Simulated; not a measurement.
# Monolayer VIBr (1T type, a generated structure): relaxation and tunnelling images

Aim: relax monolayer VIBr (1T type, a generated structure), then simulate its STM images at several biases.

Computed with an electronic-structure code (DFT PBE+D3(BJ), scalar-relativistic, plane waves, PAW, unless a step's input says otherwise).

### 1 The system as given

The structure is trigonal, space group P3m1 (No. 156). The conventional cell has a = 3.840 Å, b = 3.840 Å, c = 21.257 Å, α = 90.00°, β = 90.00°, γ = 120.00°. V (site symmetry 3m) is surrounded by 3 Br at 2.75 Å and 3 I at 2.75 Å. Around Br (site symmetry 3m) lie 3 V at 2.75 Å. I (site symmetry 3m) is surrounded by 3 V at 2.75 Å.

As a file:

```
V Br I
1.0
     3.83963    0.00000    0.00000
    -1.91982    3.32522    0.00000
     0.00000    0.00000   21.25663
V Br I
1 1 1
Direct
  0.00000 0.00000 0.50000
  0.33333 0.66667 0.57660
  0.66667 0.33333 0.42340
```

Free-standing sheet.

### 2 Relaxing the sheet and its cell in the plane

input.yaml

```yaml
crystal:
  lattice:
    - [3.83963088, 0.0, 0.0]
    - [-1.91981544, 3.32521788, 0.0]
    - [0.0, 0.0, 21.2566255457]
  atoms:
    - { symbol: V, position: [0.0, 0.0, 0.5], spin: 2.0 }
    - { symbol: Br, position: [0.33333333, 0.66666667, 0.5766025995] }
    - { symbol: I, position: [0.66666667, 0.33333333, 0.4233974005] }
basis:
  ecutwfc: 420.0
  fft_grid_basis: typed
kpoints:
  mp_grid: { grid: [12, 12, 1] }
hamiltonian:
  xc: pbe
  dispersion: d3bj
  pseudopotentials: { kind: paw }
scf:
  occupations: { method: gaussian, width: 0.05 }
output:
  forces: true
  eigenvalues: true
  populations: true
  stress: true
efield:
  axis: 3
  dipole_correction: true
  ramp_width: 0.04
magnetization:
  spin_polarized: true
relax:
  adjacent_minimum: "off"
  f_tol: 0.02
  max_steps: 60
  cell: { fix: [c, alpha, beta], stress_tol: 0.05 }
```

Launch:

```console
$ dft run input.yaml --threads 1 --pin off --max-ram 2211MiB --backend cpu --events-out ev --progress --plain --runs-dir out
```

What it wrote:

```text
Warning: RAYON_NUM_THREADS=1 ignored (pool sized by the plan → 1); use --threads N
Engine: dft, aarch64-unknown-linux-gnu
Pseudopotentials: kind: paw
Pseudopotential: V, paw, valence charge 13, recommended cutoff 420 eV (normal), V.paw
Pseudopotential: Br, paw, valence charge 7, recommended cutoff 420 eV (normal), Br.paw
Pseudopotential: I, paw, valence charge 17, recommended cutoff 420 eV (normal), I.paw
Functional definition: PBE
  parameter kappa = 0.804
  parameter beta = 0.06672455060314922
  exchange = pbe_x(kappa = kappa, mu = beta*pi^2/3)
  correlation = pbe_c(beta = beta)
Crystal: 3 atoms, lattice volume = 271.396 Å³
Basis set: ecut = 420 eV, 5303 PW (Γ), exchange–correlation on 54×54×288 points (8 copies of the dense FFT grid, shifted against one another)
Bands: 24, of which v1, the nominal top of the filled ones, is band 19 counted from 1 (18 counted from 0)
Symmetry: 6 space group operations
k-points: 19 of 144 (time reversal used)
Non-local potential: V, projectors of the file, l = 0: 3, l = 1: 2, l = 2: 3, l = 3: 1
Non-local potential: Br, projectors of the file, l = 0: 2, l = 1: 2, l = 2: 2
Non-local potential: I, projectors of the file, l = 0: 2, l = 1: 2, l = 2: 2, l = 3: 2
PAW form: soft (Blöchl's): semilocal exchange-correlation on the pseudo side does not see the compensation charge
PAW one-centre angular grid: V, 590 points (default); XC on 64 Gauss nodes
PAW one-centre angular grid: Br, 110 points (default); XC on 64 Gauss nodes
PAW one-centre angular grid: I, 590 points (default); XC on 64 Gauss nodes
Initial density: superposition of atomic densities (neutral atoms: chi_scale 0, normalization atom)
Starting moments: Σ|m| = 2 μB on 1 of 3 sites
Initial wavefunctions: pseudopotential atomic-orbital guess
Functional: x = pbe(κ = 0.804, μ = 0.2195149727645171), c = pbe(β = 0.06672455060314922)
SCF iter   1: F=—  HF=-13209.917434 eV  |F-HF|=—  |Δ(HF+E_count)|=         —  Δρ=1.94e-2 (↑1.94e-2 ↓6.49e-3)  dr2=1.16e0  dr2_m=3.18e-1  M=2.526 μB ∫|m|=2.560 μB  β_m=1.00  ethr=3.10e-3  p=0.000 e·Å  D=1.10e-7 V/Å  ΔV_dip=-0.00 eV  dr2_dipole=6.91e-2  V_vac-E_F(+/−)=4.51/4.51 eV  ⟨swp⟩=11.9  Hψ=5954  notcnv=0
Mixer restart at iter 1: flushing history
efield: sawtooth ramp at fractional position 0.9800 (placed from the atoms, in the widest stretch of the axis that holds none; the zero of the levels goes with the place), width 0.0400; the density the first Hamiltonian is built on has a dipole p = 0.000 e·Å; the dipole correction subtracts the counter field D = 1.10e-7 V/Å, which shifts the + side's vacuum level by -0.00 eV against the − side's; the planar-averaged density in the ramp window peaks in size at 6.6e-6 e/Å³
preconditioner: auto → LDOS  [metal: Δε(μ)=0.002 eV  Ē_g=8.326 eV  σ=0.050 eV  W_gap=0.03  n_scr=30 (ndim 8)  ℏωp=9.8 eV  f_vac=0.670  D(μ)=7.55/eV (n_scr^D=68)]
spin=Collinear: LDOS preconditioning applied to the charge; magnetization (m = ρ↑ − ρ↓) channel mixes plain (no charge-response kernel on spin).
SCF iter   2: F=—  HF=-13210.329787 eV  |F-HF|=—  |Δ(HF+E_count)|=   4.12e-1  Δρ=1.07e-2 (↑1.07e-2 ↓4.99e-3)  dr2=3.16e-1  dr2_m=7.17e-2  M=2.934 μB ∫|m|=2.957 μB  β_m=1.00  ethr=3.10e-3  p=-0.035 e·Å  D=-2.35e-2 V/Å  ΔV_dip=0.50 eV  dr2_dipole=1.06e-2  V_vac-E_F(+/−)=4.31/3.81 eV  ⟨swp⟩=3.1  Hψ=1670  notcnv=0  defer=38  κ⁻¹=1.0e0(r=1)
SCF iter   3: F=—  HF=-13210.799621 eV  |F-HF|=—  |Δ(HF+E_count)|=   4.70e-1  Δρ=5.19e-3 (↑3.67e-3 ↓5.19e-3)  dr2=3.28e-2  dr2_m=2.88e-2  M=3.000 μB ∫|m|=3.067 μB  β_m=1.00  ethr=8.54e-4  p=-0.055 e·Å  D=-3.70e-2 V/Å  ΔV_dip=0.79 eV  dr2_dipole=1.78e-5  V_vac-E_F(+/−)=4.12/3.34 eV  ⟨swp⟩=3.6  Hψ=1762  notcnv=0  defer=38  κ⁻¹=6.4e-2(r=2)
SCF iter   4: F=—  HF=-13211.012265 eV  |F-HF|=—  |Δ(HF+E_count)|=         —  Δρ=2.76e-3 (↑2.31e-3 ↓2.76e-3)  dr2=1.92e-2  dr2_m=3.37e-3  M=3.000 μB ∫|m|=3.142 μB  β_m=1.00  ethr=8.87e-5  p=-0.058 e·Å  D=-3.88e-2 V/Å  ΔV_dip=0.82 eV  dr2_dipole=2.59e-5  V_vac-E_F(+/−)=4.28/3.46 eV  ⟨swp⟩=2.7  Hψ=1926  notcnv=0  defer=38  κ⁻¹=6.4e-2(r=2)
SCF iter   5: F=—  HF=-13211.050366 eV  |F-HF|=—  |Δ(HF+E_count)|=   3.81e-2  Δρ=1.64e-3 (↑1.64e-3 ↓1.26e-3)  dr2=6.35e-3  dr2_m=1.30e-3  M=3.000 μB ∫|m|=3.167 μB  β_m=1.00  ethr=5.18e-5  p=-0.060 e·Å  D=-4.03e-2 V/Å  ΔV_dip=0.86 eV  dr2_dipole=4.76e-7  V_vac-E_F(+/−)=4.30/3.45 eV  ⟨swp⟩=2.4  Hψ=1682  notcnv=0  defer=38  κ⁻¹=5.8e-3(r=3)
SCF iter   6: F=—  HF=-13211.066287 eV  |F-HF|=—  |Δ(HF+E_count)|=   1.59e-2  Δρ=4.30e-4 (↑4.30e-4 ↓3.48e-4)  dr2=5.91e-4  dr2_m=3.09e-5  M=3.000 μB ∫|m|=3.175 μB  β_m=1.00  ethr=1.72e-5  p=-0.061 e·Å  D=-4.04e-2 V/Å  ΔV_dip=0.86 eV  dr2_dipole=3.57e-6  V_vac-E_F(+/−)=4.29/3.43 eV  ⟨swp⟩=2.4  Hψ=1435  notcnv=0  defer=38  κ⁻¹=6.3e-4(r=4)
SCF iter   7: F=—  HF=-13211.068487 eV  |F-HF|=—  |Δ(HF+E_count)|=   2.20e-3  Δρ=2.18e-4 (↑2.18e-4 ↓1.69e-4)  dr2=8.51e-5  dr2_m=7.07e-5  M=3.000 μB ∫|m|=3.168 μB  β_m=1.00  ethr=1.60e-6  p=-0.062 e·Å  D=-4.12e-2 V/Å  ΔV_dip=0.88 eV  dr2_dipole=1.57e-6  V_vac-E_F(+/−)=4.30/3.42 eV  ⟨swp⟩=2.5  Hψ=1738  notcnv=0  defer=38  κ⁻¹=9.8e-5(r=5)
SCF iter   8: F=—  HF=-13211.068719 eV  |F-HF|=—  |Δ(HF+E_count)|=   2.32e-4  Δρ=6.59e-5 (↑6.59e-5 ↓4.87e-5)  dr2=1.18e-5  dr2_m=4.10e-6  M=3.000 μB ∫|m|=3.166 μB  β_m=1.00  ethr=2.30e-7  p=-0.062 e·Å  D=-4.11e-2 V/Å  ΔV_dip=0.87 eV  dr2_dipole=3.21e-10  V_vac-E_F(+/−)=4.31/3.44 eV  ⟨swp⟩=2.0  Hψ=1501  notcnv=0  defer=38  κ⁻¹=6.3e-6(r=6)
SCF iter   9: F=—  HF=-13211.068753 eV  |F-HF|=—  |Δ(HF+E_count)|=   3.37e-5  Δρ=3.22e-5 (↑2.19e-5 ↓3.22e-5)  dr2=2.72e-6  dr2_m=2.49e-7  M=3.000 μB ∫|m|=3.166 μB  β_m=1.00  ethr=3.18e-8  p=-0.062 e·Å  D=-4.11e-2 V/Å  ΔV_dip=0.87 eV  dr2_dipole=1.88e-10  V_vac-E_F(+/−)=4.31/3.44 eV  ⟨swp⟩=2.3  Hψ=1369  notcnv=0  defer=38  κ⁻¹=2.7e-6(r=7)
SCF iter  10: F=—  HF=-13211.068761 eV  |F-HF|=—  |Δ(HF+E_count)|=   8.09e-6  Δρ=1.05e-5 (↑1.05e-5 ↓7.95e-6)  dr2=3.02e-7  dr2_m=2.32e-8  M=3.000 μB ∫|m|=3.166 μB  β_m=1.00  ethr=7.34e-9  p=-0.062 e·Å  D=-4.11e-2 V/Å  ΔV_dip=0.87 eV  dr2_dipole=1.19e-9  V_vac-E_F(+/−)=4.31/3.44 eV  ⟨swp⟩=2.5  Hψ=1650  notcnv=0  defer=38  κ⁻¹=3.1e-7(r=8)
SCF iter  11: F=—  HF=-13211.068762 eV  |F-HF|=—  |Δ(HF+E_count)|=   1.20e-6  Δρ=4.56e-6 (↑4.56e-6 ↓3.06e-6)  dr2=3.99e-8  dr2_m=1.10e-8  M=3.000 μB ∫|m|=3.166 μB  β_m=1.00  ethr=8.16e-10  p=-0.062 e·Å  D=-4.11e-2 V/Å  ΔV_dip=0.87 eV  dr2_dipole=8.21e-11  V_vac-E_F(+/−)=4.31/3.44 eV  ⟨swp⟩=2.5  Hψ=1507  notcnv=0  defer=38  κ⁻¹=8.0e-8(r=8)
SCF iter  12: F=-13211.068762 eV  HF=-13211.068762 eV  |F-HF|=5.44e-9  |Δ(HF+E_count)|=   1.89e-8  Δρ=1.39e-6 (↑1.30e-6 ↓1.39e-6)  dr2=1.10e-8  dr2_m=2.62e-10  M=3.000 μB ∫|m|=3.166 μB  ethr=1.08e-10  p=-0.062 e·Å  D=-4.11e-2 V/Å  ΔV_dip=0.87 eV  dr2_dipole=1.44e-11  V_vac-E_F(+/−)=4.31/3.44 eV  ⟨swp⟩=8.6  Hψ=4950  notcnv=0
SCF 1 converged in 12 iterations: F = -13211.068762 eV  dr2 = 1.10e-8
relax step   1: F+E_penalty+E_count = -13211.06876231 eV  Δ(F+E_penalty+E_count) = +0.000e0 eV  max|allowed force component| = 8.323e-1 eV/Å  Δτ_max = 0.0000 Å  P = -0.117 GPa  Ω = 271.396 Å³  fix = [c, alpha, beta]  reactions: c -0.725 GPa  (12 SCF iters, dr2 threshold 1.00e-7 eV, accepted)
[... 19 lines left out ...]
relax step   2: F+E_penalty+E_count = -13211.15185006 eV  Δ(F+E_penalty+E_count) = -8.309e-2 eV  max|allowed force component| = 3.320e-1 eV/Å  Δτ_max = 0.1939 Å  P = +0.394 GPa  Ω = 281.135 Å³  energy of the carried Pulay correction = -4.693e-4 eV  fix = [c, alpha, beta]  reactions: c +0.478 GPa  (9 SCF iters, dr2 threshold 3.00e-7 eV, accepted)
[... 15 lines left out ...]
relax step   3: F+E_penalty+E_count = -13211.15579489 eV  Δ(F+E_penalty+E_count) = -3.945e-3 eV  max|allowed force component| = 2.965e-1 eV/Å  Δτ_max = 0.0822 Å  P = -0.216 GPa  Ω = 282.208 Å³  energy of the carried Pulay correction = -5.200e-4 eV  fix = [c, alpha, beta]  reactions: c -0.326 GPa  (9 SCF iters, dr2 threshold 3.00e-7 eV, accepted)
[... 14 lines left out ...]
relax step   4: F+E_penalty+E_count = -13211.16585713 eV  Δ(F+E_penalty+E_count) = -1.006e-2 eV  max|allowed force component| = 9.322e-3 eV/Å  Δτ_max = 0.0430 Å  P = +0.029 GPa  Ω = 281.887 Å³  energy of the carried Pulay correction = -5.048e-4 eV  fix = [c, alpha, beta]  reactions: c +0.010 GPa  (8 SCF iters, dr2 threshold 3.00e-7 eV, accepted)
[... 16 lines left out ...]
relax step   5: F+E_penalty+E_count = -13211.16634241 eV  Δ(F+E_penalty+E_count) = -4.853e-4 eV  max|allowed force component| = 9.210e-3 eV/Å  Δτ_max = 0.0000 Å  P = +0.028 GPa  Ω = 281.887 Å³  fix = [c, alpha, beta]  reactions: c +0.009 GPa  stress off target by 3.79e-2 GPa on what of the cell is left free  SCF on the basis re-selected at this cell (its energy is not comparable with the rows above)  (9 SCF iters)
basis re-selected at this cell: Δ(F+E_penalty+E_count) = -4.853e-4 eV, ΔP = -0.000 GPa vs the last step (what re-selecting the basis moved, of the pressure what is left beyond the Pulay correction that the steps carried, after the strain that the cell walked since its last selection, with what the two solves' SCF thresholds leave and, on support functions, any second-order correction that the steps lacked; it is no measure of the basis error at this ecutwfc). This SCF's stress stands 3.79e-2 GPa from its target on what of the cell is left free (relax.cell.stress_tol is 5.00e-2 GPa) and its largest allowed force component is 9.21e-3 eV/Å (relax.f_tol is 2.00e-2 eV/Å): within both
SCF converged after 9 iterations
Stability not checked: this state was not tested for a lower state beside it, because the mixer in use, unlike msr1, does not test its closes by its own steps (another_mixer; see scf.mixing.algorithm and scf.lower_state_search)
Magnetization: 3.0000 μB (20.0000 up, 17.0000 down)
Absolute magnetization: 3.1800 μB (∫|ρ↑−ρ↓|, with the PAW one-centre terms)
Spin contamination: 0.0223 ħ² per cell (⟨S²⟩ above its minimum at these occupations)
Per-site moments (μB) at R_I (Å): [(2.5488289240689976, 1.0965155217443305), (-0.01422943948297256, 1.0965155217443305), (-0.03156156526954478, 1.1524699621151768)]
Free energy (F): -13211.166342 eV
Harris-Foulkes:  -13211.166342 eV  (|F-HF|=6.96e-9)
Internal energy: -13211.166342 eV  (E = F + TS)
E sigma→0 (E₀):  -13211.166342 eV
Fermi energy:    -0.166369 eV
Dipole field:    D = -0.017230 V/Å  (p = -0.026842 e·Å, saw-weighted, corrected)
Work function:   Φ+ = 4.0227 eV   Φ− = 3.6565 eV
Levels:          The Fermi level and band energies are counted from a zero that moves with the ramp; work functions are not
--- Per-component energies (eV) ---
  E_band       = -943.044066
  E_kinetic    = 657.054435
  E_local      = -24148.200149  (includes V_loc(G=0)·N_el)
  E_nonlocal   = -58.616190
  E_hartree    = 11817.702525
  E_xc         = -521.057665
  E_vxc        = -394.900757  (∫ρ·V_xc dr)
  E_paw        = -8180.883798  (= ΣΔE_a)
  E_vpaw       = -633.526660  (= ΣTr[D̂ρ^β])
  E_aug_tail   = 0.000267  (compensation charges beyond the density's cutoff)
  E_efield     = 0.000231  (sawtooth field / dipole correction)
  E_vefield    = -0.260415  (∫n·V_field dr)
  E_ewald      = 7223.590717
  E_disp       = -0.756715  (pairwise vdW)
  E_smearing   = -0.000000  (= −TS)
  E_closure    = -0.000000  (closes the sum)
  Σ components = -13211.166342   (vs F -13211.166342, Δ=0.00e0)
--- Forces (eV/Å), atoms counted from 1 ---
  atom   1  V      0.00000000     0.00000000    -0.00495654
  atom   2  Br    -0.00000000     0.00000000     0.00920964
  atom   3  I     -0.00000000    -0.00000000    -0.00425326
  max |Σ_I F_I| component: 1.54e-7 eV/Å
--- Stress (GPa, compression-positive) ---
        0.037878       0.000000       0.000000
        0.000000       0.037878       0.000000
        0.000000       0.000000       0.009036
  P = ⅓ Tr σ = 0.0283 GPa (0.283 kbar)
--- Band table (eV; the first three rows and the last of 38) ---
  k-point 0 ↑: bands = ["-65.4356", "-46.4585", "-46.4585", "-46.4478", "-46.4478", "-46.4420", "-39.3537", "-39.3288", "-39.3288", "-16.8743", "-14.6546", "-6.2290", "-4.6040", "-4.6040", "-3.6891", "-2.7390", "-2.7390", "-1.3862", "-1.3862", "-1.1373", "0.9141", "0.9141", "1.9722", "2.9992"]
  k-point 1 ↑: bands = ["-65.4355", "-46.4585", "-46.4584", "-46.4479", "-46.4478", "-46.4420", "-39.3535", "-39.3298", "-39.3290", "-16.8512", "-14.6195", "-6.1788", "-4.7894", "-4.6063", "-3.6105", "-3.1180", "-2.8655", "-1.3615", "-1.2910", "-1.0450", "0.7108", "0.8812", "2.2210", "3.2180"]
  k-point 2 ↑: bands = ["-65.4354", "-46.4585", "-46.4580", "-46.4480", "-46.4478", "-46.4417", "-39.3529", "-39.3326", "-39.3296", "-16.7877", "-14.5196", "-6.0496", "-5.1583", "-4.6150", "-3.9782", "-3.4396", "-3.1375", "-1.4062", "-1.1149", "-0.8927", "0.4646", "0.8247", "2.7773", "3.5072"]
  k-point 18 ↓: bands = ["-62.8930", "-46.4649", "-46.4648", "-46.4556", "-46.4553", "-46.4483", "-36.8427", "-36.8117", "-36.8116", "-16.4886", "-13.9466", "-5.8076", "-5.6507", "-5.5370", "-4.7576", "-4.2746", "-3.9669", "1.5226", "1.6808", "1.6930", "1.8742", "2.1645", "4.4719", "5.1237"]
--- Relaxed structure (4 steps of the walk, 4 accepted, 1 SCFs on fresh bases) ---
  F+E_penalty+E_count = -13211.16634241 eV   max|allowed force component| = 9.210e-3 eV/Å   (the final SCF, on the basis selected at the relaxed cell)
  cell:  # Å, volume = 281.8870 Å³
    - [3.913137010613036, 0.0, 4.986729371067e-128]
    - [-1.956568505306518, 3.388876059679986, -3.899541559211277e-129]
    - [2.7607090968619617e-127, 1.3446159496502591e-127, 21.2566255457]
  atoms:
    - { symbol: V, position: [5.148347534782932e-35, 1.0296695069565865e-34, 0.5038095184513867] }
    - { symbol: Br, position: [0.33333333333333326, 0.6666666666666665, 0.5697035347341476] }
    - { symbol: I, position: [0.6666666666666665, 0.33333333333333326, 0.42648694681446564] }
--- Löwdin populations: 3 sites ---
  site symbol       q [e]    m [muB]
     0      V     12.3585     3.0430
     1     Br      7.2907    -0.0341
     2      I     17.1952    -0.0673
  spilling = 0.004204 (of n_electrons = 37.000000)
```

It took 3.1 min on 1 thread of Arm Neoverse V1, shared host; peak memory 0.61 GiB.

Step by step:

| step | E - E(step 1) (eV/cell) | largest force component (eV/Å) |
| --- | --- | --- |
| 1 | 0.0000 | 0.8323 |
| 2 | -0.0831 | 0.3320 |
| 3 | -0.0870 | 0.2965 |
| 4 | -0.0971 | 0.0093 |
| 5 | -0.0976 | 0.0092 |

Step 1 is the start. Step 5 repeats the geometry before it on a plane-wave basis chosen anew for that cell, so its energy need not be comparable with the rows above.

|  | before | after | change |
| --- | --- | --- | --- |
| a (Å) | 3.840 | 3.913 | +1.9 % |
| b (Å) | 3.840 | 3.913 | +1.9 % |
| γ (°) | 120.00 | 120.00 | -0.0 % |
| thickness between outer atoms (Å) | 3.257 | 3.044 | -6.5 % |

The cell repeats along c, and a dipole correction in the vacuum removes the field between the copies.

Read from this run: gap on the mesh 1.25 eV; dipole along +c -0.027 e·Å per cell.

### 3 The cell for the images

Clean surface before relaxation. Layers, bottom to top:

| plane | atoms per cell | height over the lowest (Å) |
| --- | --- | --- |
| 1 | I | 0.00 |
| 2 | V | 1.64 |
| 3 | Br | 3.04 |

(Continued in part 2 of 3.)
